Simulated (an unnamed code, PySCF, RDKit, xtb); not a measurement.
# GeSiH5OF: a search for the lowest isomer, part 2 of 3

Given the formula GeSiH5OF and nothing else, which arrangement of the atoms is the most stable in the gas at 298.15 K, and what are its properties?

xtb, the unnamed code and PySCF; isolated molecules. The steps go on from the part before.

### 6 Ranking at B3LYP/6-31G*

| label | spin | r2SCAN-D4/def2-SVP (kcal/mol) | B3LYP/6-31G*, relaxed (kcal/mol) | time | note |
| --- | --- | --- | --- | --- | --- |
| c493a | singlet | 0.2 | 0.0 | 95 s | same minimum as c493b |
| c493b | singlet | 0.0 | 0.0 | 65 s |  |
| c325a | singlet | 7.2 | 7.6 | 27 s |  |
| c413a | singlet | 17.2 | 18.1 | 1.9 min | same minimum as c413b |
| c413b | singlet | 16.9 | 18.1 | 80 s |  |

c493a: Bond lengths: Ge2–O3 1.808 Å, F1–Si4 1.615 Å, O3–Si4 1.638 Å, Si4–H5 1.480 Å, Si4–H6 1.486 Å, Ge2–H7 1.544 Å, Ge2–H8 1.548 Å, Ge2–H9 1.542 Å. Some angles: Ge2–O3–Si4 131.1°, F1–Si4–O3 110.4°, O3–Ge2–H7 108.0°, O3–Ge2–H8 108.7°, O3–Ge2–H9 105.5°, F1–Si4–H5 108.4°, F1–Si4–H6 106.6°, O3–Si4–H5 107.9°, O3–Si4–H6 111.3°, H7–Ge2–H8 111.2°.

c493b: Bond lengths: Ge2–O3 1.808 Å, F1–Si4 1.615 Å, O3–Si4 1.637 Å, Si4–H5 1.480 Å, Si4–H6 1.486 Å, Ge2–H7 1.542 Å, Ge2–H8 1.544 Å, Ge2–H9 1.548 Å. Some angles: Ge2–O3–Si4 131.2°, F1–Si4–O3 110.4°, O3–Ge2–H7 105.5°, O3–Ge2–H8 108.0°, O3–Ge2–H9 108.7°, F1–Si4–H5 108.4°, F1–Si4–H6 106.6°, O3–Si4–H5 107.9°, O3–Si4–H6 111.3°, H7–Ge2–H8 111.8°.

c325a: Bond lengths: F1–Si4 1.620 Å, Ge2–Si4 2.385 Å, O3–Si4 1.657 Å, O3–H5 0.969 Å, Si4–H6 1.490 Å, Ge2–H7 1.547 Å, Ge2–H8 1.545 Å, Ge2–H9 1.547 Å. Some angles: F1–Si4–Ge2 110.2°, F1–Si4–O3 110.3°, Ge2–Si4–O3 106.4°, F1–Si4–H6 105.5°, Ge2–Si4–H6 113.6°, O3–Si4–H6 111.0°, Si4–Ge2–H7 110.0°, Si4–Ge2–H8 111.5°, Si4–Ge2–H9 110.4°, Si4–O3–H5 117.3°.

c413a: Bond lengths: F1–Ge2 1.750 Å, Ge2–O3 1.777 Å, O3–Si4 1.667 Å, Ge2–H5 1.542 Å, Ge2–H6 1.543 Å, Si4–H7 1.487 Å, Si4–H8 1.488 Å, Si4–H9 1.485 Å. Some angles: F1–Ge2–O3 105.6°, Ge2–O3–Si4 130.5°, F1–Ge2–H5 108.2°, F1–Ge2–H6 107.6°, O3–Ge2–H5 108.8°, O3–Ge2–H6 109.7°, O3–Si4–H7 111.6°, O3–Si4–H8 111.6°, O3–Si4–H9 106.8°, H5–Ge2–H6 116.5°.

### 7 Are they minima? Harmonic frequencies

The lowest few in one piece go on as finalists. Harmonic vibrations at B3LYP/6-31G* test each finalist and give the zero-point energy and the thermal terms. The first, c493b:

input.yaml reads:

```yaml
crystal:
  periodic: [false, false, false]
  atoms:
    - {symbol: F, position_ang: [-0.111537, -0.080893, 3.361980]}
    - {symbol: Ge, position_ang: [0.046585, 1.723964, 0.138554]}
    - {symbol: O, position_ang: [0.530184, 0.103251, 0.776525]}
    - {symbol: Si, position_ang: [-0.135713, -0.840643, 1.937036]}
    - {symbol: H, position_ang: [0.682181, -2.068544, 2.049247]}
    - {symbol: H, position_ang: [-1.560189, -1.137819, 1.637810]}
    - {symbol: H, position_ang: [0.441418, 1.713379, -1.351831]}
    - {symbol: H, position_ang: [0.823901, 2.798048, 0.929402]}
    - {symbol: H, position_ang: [-1.481773, 1.891991, 0.320264]}
basis:
  gaussian:
    orbitals: 6-31G_st_-spherical.json
hamiltonian:
  xc: {name: B3LYP}
scf:
  lower_state_search: "off"
phonons: {}
```

The basis set 6-31G* is read from a file made from the Basis Set Exchange's data (not shown).

Launch:

```
$ dft run input.yaml --threads 1 --pin off --max-ram 2610MiB --events-out events.jsonl --progress --plain --runs-dir runs
```

The program printed, cut to the lines that bear on the results:

```text
Warning: RAYON_NUM_THREADS=1 ignored (pool sized by the plan → 1); use --threads N
Functional definition: B3LYP
  name "B3LYP"
[...]
958 factors; integrals over basis functions are off by at most 5.9e-4 eV
[...]
mean field -69237.45648707 eV, -2544.4295950662 hartree, gradient 2.3e-6 eV, S^2 0.000000; 0 other end points of the search recorded, 0 dependent functions left out
[...]
Atom 7 at     0.823901     2.798048     0.929402 Å, force    -0.000158     0.000415    -0.000144 eV/Å
Atom 8 at    -1.481773     1.891991     0.320264 Å, force     0.000662     0.000247    -0.000374 eV/Å
Dipole moment:    -0.134128     0.180533    -0.298615 e Å
Vibrations: 34.32 59.82 110.95 332.19 513.45 625.27 638.59 726.08 762.18 844.59 862.03 868.40 873.99 981.36 999.08 1034.92 2117.13 2141.65 2152.52 2266.38 2300.97 cm⁻¹, zero-point energy 1.317076 eV
Checks for a lower state left out: stability, starts, cluster_reference, orbital_swaps, neighbouring_geometries, increment
```

It took 1.8 min on 1 thread of Intel Xeon 6975P-C (Granite Rapids), shared host.

### 8 Thermal terms of the finalists

At 298.15 K and 1 atm, ideal gas, rigid rotor and harmonic oscillator:

| label | SMILES | spin | point group | lowest mode (cm⁻¹) | zero-point (kcal/mol) | G − E (kcal/mol) |
| --- | --- | --- | --- | --- | --- | --- |
| c493b | F[SiH2][O][GeH3] | singlet | C1 | 34 | 30.4 | 9.3 |
| c325a | O[Si@H](F)[GeH3] | singlet | C1 | 81 | 30.8 | 10.4 |
| c413b | [F][GeH2][O][SiH3] | singlet | C1 | 14 | 30.2 | 8.9 |

Chiral structures get −RT ln 2 for their mirror image.

### 9 Last filter: a higher level

Each finalist gets a single point at CCSD(T)/def2-SVP + MP2/def2-TZVPP - MP2/def2-SVP.

c493b, CCSD(T)/def2-SVP:

input.yaml, as its differences from that of step 7:

```diff
@@ -14,7 +14,5 @@
   gaussian:
-    orbitals: 6-31G_st_-spherical.json
-hamiltonian:
-  xc: {name: B3LYP}
-scf:
-  lower_state_search: "off"
-phonons: {}
+    orbitals: def2-SVP
+correlation:
+  method: ccsd_t
+  frozen_orbitals: {F: 1, H: 0, Ge: 9, O: 1, Si: 5}
```

Launch:

```
$ dft run input.yaml --threads 1 --pin off --max-ram 2610MiB --events-out events.jsonl --progress --plain --runs-dir runs
```

The program printed, cut to the lines that bear on the results:

```text
Warning: RAYON_NUM_THREADS=1 ignored (pool sized by the plan → 1); use --threads N
Functional definition: HF
  name "HF"
[...]
990 factors; integrals over basis functions are off by at most 1.3e-3 eV
[...]
mean field -69147.87815505 eV, -2541.1376520829 hartree, gradient 4.2e-6 eV, S^2 0.000000; 0 other end points of the search recorded, 0 dependent functions left out
16 core orbitals not correlated: weight in the atoms' cores, before any rotation towards them, 1.000 or more for the frozen orbitals, at most 0.000 for the correlated occupied ones
reference -69147.87815505 eV, -2541.1376520829 hartree; 18, 18 occupied and 69, 69 virtual orbitals, 990 factors
second order -19.06879347 eV of doubles, -0.00000000 eV of singles
cycle   1  -19.14262636 eV  change   -7.4e-2 eV  update   1.1e-1
[...]
cycle   8  -19.82974502 eV  change    3.0e-5 eV  update   3.7e-5
perturbative correction -0.42428369 eV, -0.0155921380 hartree
Total energy: -69168.13218376 eV, -2541.8819739094 hartree
```

It took 9.6 s on 1 thread of Intel Xeon 6975P-C (Granite Rapids), shared host.

### 10 c493b at MP2/def2-TZVPP

input.yaml, as its differences from that of step 9:

```diff
@@ -13,6 +13,3 @@
 basis:
-  gaussian:
-    orbitals: def2-SVP
-correlation:
-  method: ccsd_t
-  frozen_orbitals: {F: 1, H: 0, Ge: 9, O: 1, Si: 5}
+  gaussian: {orbitals: def2-TZVPP}
+correlation: {method: mp2, frozen_orbitals: {F: 1, H: 0, Ge: 9, O: 1, Si: 5}}
```

Launch:

```
$ dft run input.yaml --threads 1 --pin off --max-ram 2610MiB --events-out events.jsonl --progress --plain --runs-dir runs
```

The program printed, cut to the lines that bear on the results:

```text
Warning: RAYON_NUM_THREADS=1 ignored (pool sized by the plan → 1); use --threads N
[... 2 set-up lines as earlier in the session ...]
[...]
1346 factors; integrals over basis functions are off by at most 9.7e-4 eV
[...]
mean field -69164.34623024 eV, -2541.7428426837 hartree, gradient 8.0e-6 eV, S^2 0.000000; 0 other end points of the search recorded, 0 dependent functions left out
16 core orbitals not correlated: weight in the atoms' cores, before any rotation towards them, 1.000 or more for the frozen orbitals, at most 0.000 for the correlated occupied ones
reference -69164.34623024 eV, -2541.7428426837 hartree; 18, 18 occupied and 188, 188 virtual orbitals, 1346 factors
second order -23.65723791 eV of doubles, -0.00000000 eV of singles
Total energy: -69188.00346815 eV, -2542.6122301414 hartree
```

Wall time 5.4 s (1 thread of Intel Xeon 6975P-C (Granite Rapids), shared host).

### 11 c325a at CCSD(T)/def2-SVP

input.yaml reads:

```yaml
crystal:
  periodic: [false, false, false]
  atoms:
    - symbol: F
      position_ang: [-0.532911, 2.544654, -2.422499]
    - symbol: Ge
      position_ang: [-1.262596, -0.371647, -1.030684]
    - symbol: O
      position_ang: [-1.374989, 2.679237, 0.127493]
    - symbol: Si
      position_ang: [-0.427878, 1.860863, -0.957665]
    - symbol: H
      position_ang: [-1.105786, 3.579382, 0.362604]
    - symbol: H
      position_ang: [1.011436, 1.947235, -0.581106]
    - symbol: H
      position_ang: [-1.089750, -1.047820, 0.349892]
    - symbol: H
      position_ang: [-2.760067, -0.403868, -1.409632]
    - symbol: H
      position_ang: [-0.479305, -1.206875, -2.071364]
basis:
  gaussian:
    orbitals: def2-SVP
correlation:
  method: ccsd_t
  frozen_orbitals: {F: 1, H: 0, Ge: 9, O: 1, Si: 5}
```

Launch:

```
$ dft run input.yaml --threads 1 --pin off --max-ram 2610MiB --events-out events.jsonl --progress --plain --runs-dir runs
```

The program printed, cut to the lines that bear on the results:

```text
Warning: RAYON_NUM_THREADS=1 ignored (pool sized by the plan → 1); use --threads N
[... 2 set-up lines as earlier in the session ...]
[...]
993 factors; integrals over basis functions are off by at most 1.4e-3 eV
[...]
mean field -69147.28316376 eV, -2541.1157865563 hartree, gradient 2.2e-6 eV, S^2 0.000000; 0 other end points of the search recorded, 0 dependent functions left out
16 core orbitals not correlated: weight in the atoms' cores, before any rotation towards them, 1.000 or more for the frozen orbitals, at most 0.000 for the correlated occupied ones
reference -69147.28316376 eV, -2541.1157865563 hartree; 18, 18 occupied and 69, 69 virtual orbitals, 993 factors
second order -19.14874112 eV of doubles, -0.00000000 eV of singles
cycle   1  -19.28991652 eV  change   -1.4e-1 eV  update   1.1e-1
[...]
cycle   8  -19.94255328 eV  change    3.9e-5 eV  update   4.1e-5
perturbative correction -0.43347825 eV, -0.0159300318 hartree
Total energy: -69167.65919529 eV, -2541.8645919036 hartree
```

It took 9.3 s on 1 thread of Intel Xeon 6975P-C (Granite Rapids), shared host.

### 12 Free energies and the winner

Energies in kcal/mol from c493b; G adds the thermal terms to the CCSD(T)/def2-SVP + MP2/def2-TZVPP - MP2/def2-SVP energy. The columns left of the relaxed level are at the tight-binding geometries.

| label | SMILES | spin | GFN2-xTB | HF/STO-3G | r2SCAN-D4/def2-SVP | B3LYP/6-31G* | HF/def2-SVP | MP2/def2-SVP | CCSD(T)/def2-SVP + MP2/def2-TZVPP - MP2/def2-SVP | G | share at equilibrium | T1 |
| --- | --- | --- | --- | --- | --- | --- | --- | --- | --- | --- | --- | --- |
| c493b | F[SiH2][O][GeH3] | singlet | 0.0 | 0.0 | 0.0 | 0.0 | 0.0 | 0.0 | 0.0 | 0.0 | 100.0 % | 0.012 |
| c325a | O[Si@H](F)[GeH3] | singlet | 16.0 | 4.1 | 7.2 | 7.6 | 13.7 | 11.9 | 8.8 | 9.9 | < 0.1 % | 0.012 |
| c413b | [F][GeH2][O][SiH3] | singlet | 9.0 | 9.6 | 16.9 | 18.1 | 16.8 | 16.2 | 19.9 | 19.5 | < 0.1 % | 0.012 |

Lowest found: c493b, `F[SiH2][O][GeH3]`, a singlet of point group C1. Bond lengths: Ge2–O3 1.808 Å, F1–Si4 1.615 Å, O3–Si4 1.637 Å, Si4–H5 1.480 Å, Si4–H6 1.486 Å, Ge2–H7 1.542 Å, Ge2–H8 1.544 Å, Ge2–H9 1.548 Å. Some angles: Ge2–O3–Si4 131.2°, F1–Si4–O3 110.4°, O3–Ge2–H7 105.5°, O3–Ge2–H8 108.0°, O3–Ge2–H9 108.7°, F1–Si4–H5 108.4°, F1–Si4–H6 106.6°, O3–Si4–H5 107.9°, O3–Si4–H6 111.3°, H7–Ge2–H8 111.8°.

```xyz
9

F    -0.1115   -0.0809    3.3620
Ge    0.0466    1.7240    0.1386
O     0.5302    0.1033    0.7765
Si   -0.1357   -0.8406    1.9370
H     0.6822   -2.0685    2.0492
H    -1.5602   -1.1378    1.6378
H     0.4414    1.7134   -1.3518
H     0.8239    2.7980    0.9294
H    -1.4818    1.8920    0.3203
```

### 13 Density, orbitals and dipole (PBE0/def2-TZVPD)

input.yaml reads:

```yaml
crystal:
  periodic: [false, false, false]
  atoms:
    - {symbol: F, position_ang: [-0.111537, -0.080893, 3.361980]}
    - {symbol: Ge, position_ang: [0.046585, 1.723964, 0.138554]}
    - {symbol: O, position_ang: [0.530184, 0.103251, 0.776525]}
    - {symbol: Si, position_ang: [-0.135713, -0.840643, 1.937036]}
    - {symbol: H, position_ang: [0.682181, -2.068544, 2.049247]}
    - {symbol: H, position_ang: [-1.560189, -1.137819, 1.637810]}
    - {symbol: H, position_ang: [0.441418, 1.713379, -1.351831]}
    - {symbol: H, position_ang: [0.823901, 2.798048, 0.929402]}
    - {symbol: H, position_ang: [-1.481773, 1.891991, 0.320264]}
basis:
  gaussian:
    orbitals: def2-TZVPD
hamiltonian:
  xc: pbe0
output: {forces: true, orbitals: {seedname: orbitals}}
```

Launch:

```
$ dft run input.yaml --threads 1 --pin off --max-ram 2610MiB --events-out events.jsonl --progress --plain --runs-dir runs
```

The program printed, cut to the lines that bear on the results:

```text
Warning: RAYON_NUM_THREADS=1 ignored (pool sized by the plan → 1); use --threads N
Functional definition: PBE0
  name "PBE0"
[...]
1358 factors; their error is unknown
[...]
mean field -69231.64628511 eV, -2544.2160740825 hartree, gradient 6.4e-5 eV, S^2 0.000000; 0 other end points of the search recorded, 0 dependent functions left out
[...]
reference -69231.64632644 eV, -2544.2160756012 hartree; 34, 34 occupied and 188, 188 virtual orbitals, 1358 factors
[...]
Atom 4 at     0.682181    -2.068544     2.049247 Å, force    -0.012928     0.066036     0.052531 eV/Å
Atom 5 at    -1.560189    -1.137819     1.637810 Å, force     0.042809     0.059986     0.056713 eV/Å
Atom 6 at     0.441418     1.713379    -1.351831 Å, force    -0.034468    -0.020325     0.166778 eV/Å
Atom 7 at     0.823901     2.798048     0.929402 Å, force    -0.073275    -0.150816    -0.071734 eV/Å
Atom 8 at    -1.481773     1.891991     0.320264 Å, force     0.175674    -0.056766    -0.003047 eV/Å
Dipole moment:    -0.110449     0.161528    -0.324075 e Å
```

Wall time 8.7 s (1 thread of Intel Xeon 6975P-C (Granite Rapids), shared host); peak memory 0.62 GiB.

### 14 Frequencies after a tight-binding relaxation (GFN2-xTB)

start.xyz reads:

```xyz
9
c493b
F     -0.111537    -0.080893     3.361980
Ge     0.046585     1.723964     0.138554
O      0.530184     0.103251     0.776525
Si    -0.135713    -0.840643     1.937036
H      0.682181    -2.068544     2.049247
H     -1.560189    -1.137819     1.637810
H      0.441418     1.713379    -1.351831
H      0.823901     2.798048     0.929402
H     -1.481773     1.891991     0.320264
```

Launch:

```
$ xtb start.xyz --gfn 2 --ohess tight
```

The program printed, cut to the lines that bear on the results:

```text
[...]
         ::                     SUMMARY                     ::
         :::::::::::::::::::::::::::::::::::::::::::::::::::::
         :: total energy             -15.144192587667 Eh    ::
         :: gradient norm              0.000179943114 Eh/a0 ::
         :: HOMO-LUMO gap              6.446477379605 eV    ::
         ::.................................................::
         :: SCC energy               -15.215921388554 Eh    ::
         :: -> isotropic ES            0.046559728948 Eh    ::
         :: -> anisotropic ES         -0.001763452751 Eh    ::
         :: -> anisotropic XC         -0.001135005333 Eh    ::
         :: -> dispersion             -0.004827657513 Eh    ::
         :: repulsion energy           0.071728800887 Eh    ::
         :: add. restraining           0.000000000000 Eh    ::
         :: total charge              -0.000000000000 e     ::
         :::::::::::::::::::::::::::::::::::::::::::::::::::::
[...]
          | TOTAL ENERGY              -15.144192587669 Eh   |
          | TOTAL ENTHALPY            -15.091405870804 Eh   |
          | TOTAL FREE ENERGY         -15.132696998936 Eh   |
          | GRADIENT NORM               0.000179956714 Eh/α |
[...]
```

### 15 Electronic excitations (TD-CAM-B3LYP/def2-SVPD)

An in-house driver calls PySCF's response routines at TD-CAM-B3LYP/def2-SVPD; it has no typed input.

The program printed:

```text
coarse grid: 36672 points
cycle   1  E = -2544.1326458306  dE = -4.908e-01  |g| = 9.412e-01  |ddm| = 3.417e+00
cycle   2  E = -2543.9709334603  dE =  1.617e-01  |g| = 1.350e+00  |ddm| = 2.333e+00
cycle   3  E = -2544.2826777077  dE = -3.117e-01  |g| = 1.169e-01  |ddm| = 1.373e+00
cycle   4  E = -2544.2847132608  dE = -2.036e-03  |g| = 4.961e-02  |ddm| = 1.827e-01
cycle   5  E = -2544.2850738974  dE = -3.606e-04  |g| = 1.176e-02  |ddm| = 4.571e-02
cycle   6  E = -2544.2850939669  dE = -2.007e-05  |g| = 3.424e-03  |ddm| = 1.498e-02
cycle   7  E = -2544.2850957172  dE = -1.750e-06  |g| = 3.332e-04  |ddm| = 4.490e-03
final grid: 74640 points
cycle   8  E = -2544.2849924535  dE = -4.681e-08  |g| = 2.418e-04  |ddm| = 1.414e-03
cycle   9  E = -2544.2849924569  dE = -3.387e-09  |g| = 2.252e-04  |ddm| = 5.017e-04
cycle  10  E = -2544.2849924622  dE = -5.321e-09  |g| = 2.350e-05  |ddm| = 1.716e-04
cycle  11  E = -2544.2849924623  dE = -1.119e-10  |g| = 9.428e-06  |ddm| = 3.737e-05
converged SCF energy = -2544.2849924623

Static polarisability (au): isotropic 58.874, principal 54.429 55.661 66.533

Singlet excitations
state   eV       nm        f      main configurations
  1   7.3359    169.0   0.00352   H->L 0.75, H-1->L 0.12
  2   7.6375    162.3   0.01096   H-1->L 0.78
  3   8.1126    152.8   0.03482   H->L+1 0.45, H->L+2 0.40
  4   8.2690    149.9   0.01938   H-2->L 0.46, H->L+2 0.20, H->L+1 0.14
  5   8.3861    147.8   0.04601   H-1->L+1 0.39, H-2->L 0.20, H->L+1 0.10
  6   8.5415    145.2   0.07816   H-1->L+1 0.47, H-2->L+1 0.19, H->L+1 0.12
  7   8.9227    139.0   0.02583   H->L+4 0.23, H->L+3 0.16, H-1->L+2 0.12
  8   9.0731    136.7   0.00771   H->L+3 0.39, H-2->L+1 0.12, H-1->L+5 0.08

Triplet excitations (Tamm-Dancoff, eV): 6.9138 7.1907 7.6316
```

The roots found:

| excited state | energy (eV) | strength |
| --- | --- | --- |
| 1 | 7.336 | 0.0035 |
| 2 | 7.638 | 0.0110 |
| 3 | 8.113 | 0.0348 |
| 4 | 8.269 | 0.0194 |
| 5 | 8.386 | 0.0460 |
| 6 | 8.541 | 0.0782 |
| 7 | 8.923 | 0.0258 |
| 8 | 9.073 | 0.0077 |

### 16 NMR shieldings (GIAO PBE0/pcSseg-1)

An in-house driver calls PySCF's response routines at GIAO PBE0/pcSseg-1; it has no typed input.

The program printed:

```text
coarse grid: 36672 points
cycle   1  E = -2543.6943217411  dE = -4.880e-01  |g| = 1.232e+00  |ddm| = 2.791e+00
cycle   2  E = -2543.3547960330  dE =  3.395e-01  |g| = 1.806e+00  |ddm| = 1.754e+00
cycle   3  E = -2543.8542214889  dE = -4.994e-01  |g| = 2.992e-01  |ddm| = 1.310e+00
cycle   4  E = -2543.8688928079  dE = -1.467e-02  |g| = 8.596e-02  |ddm| = 2.177e-01
cycle   5  E = -2543.8697394588  dE = -8.467e-04  |g| = 2.535e-02  |ddm| = 5.480e-02
cycle   6  E = -2543.8698222775  dE = -8.282e-05  |g| = 4.996e-03  |ddm| = 1.543e-02
cycle   7  E = -2543.8698251858  dE = -2.908e-06  |g| = 8.891e-04  |ddm| = 3.625e-03
final grid: 74640 points
cycle   8  E = -2543.8697518039  dE = -7.633e-08  |g| = 7.561e-04  |ddm| = 1.618e-03
cycle   9  E = -2543.8697518047  dE = -8.213e-10  |g| = 8.112e-04  |ddm| = 1.203e-03
cycle  10  E = -2543.8697518958  dE = -9.110e-08  |g| = 1.327e-04  |ddm| = 5.613e-04
cycle  11  E = -2543.8697518983  dE = -2.508e-09  |g| = 1.676e-05  |ddm| = 9.528e-05
cycle  12  E = -2543.8697518983  dE = -2.728e-11  |g| = 1.915e-06  |ddm| = 9.350e-06
converged SCF energy = -2543.8697518983

GIAO shielding tensors (ppm)
atom      isotropic    diamagn.    paramagn.     s11        s22        s33       span
  0 F      333.998     467.312    -133.314    252.728    346.398    402.868    150.140
  1 Ge    1405.075    2755.390   -1350.315   1288.938   1311.810   1614.477    325.539
  2 O      289.783     401.524    -111.741    199.263    303.002    367.086    167.823
  3 Si     373.460     877.769    -504.309    355.020    375.261    390.099     35.079
  4 H       26.398      28.769      -2.371     22.879     24.051     32.265      9.386
  5 H       26.386      29.583      -3.197     23.048     24.521     31.588      8.540
  6 H       25.969      27.880      -1.911     19.682     21.746     36.479     16.796
  7 H       25.834      27.057      -1.223     19.518     21.954     36.030     16.512
  8 H       25.875      28.055      -2.180     19.789     22.387     35.451     15.662
```

Isotropic shieldings, averaged over atoms that the bond graph makes equivalent (absolute, not shifts):

| atoms | shielding (ppm) |
| --- | --- |
| F1 | 334.0 |
| Ge2 | 1405.1 |
| O3 | 289.8 |
| Si4 | 373.5 |
| H5, H6 | 26.39 |
| H7, H8, H9 | 25.89 |

(Part 2 of 3 ends here.)
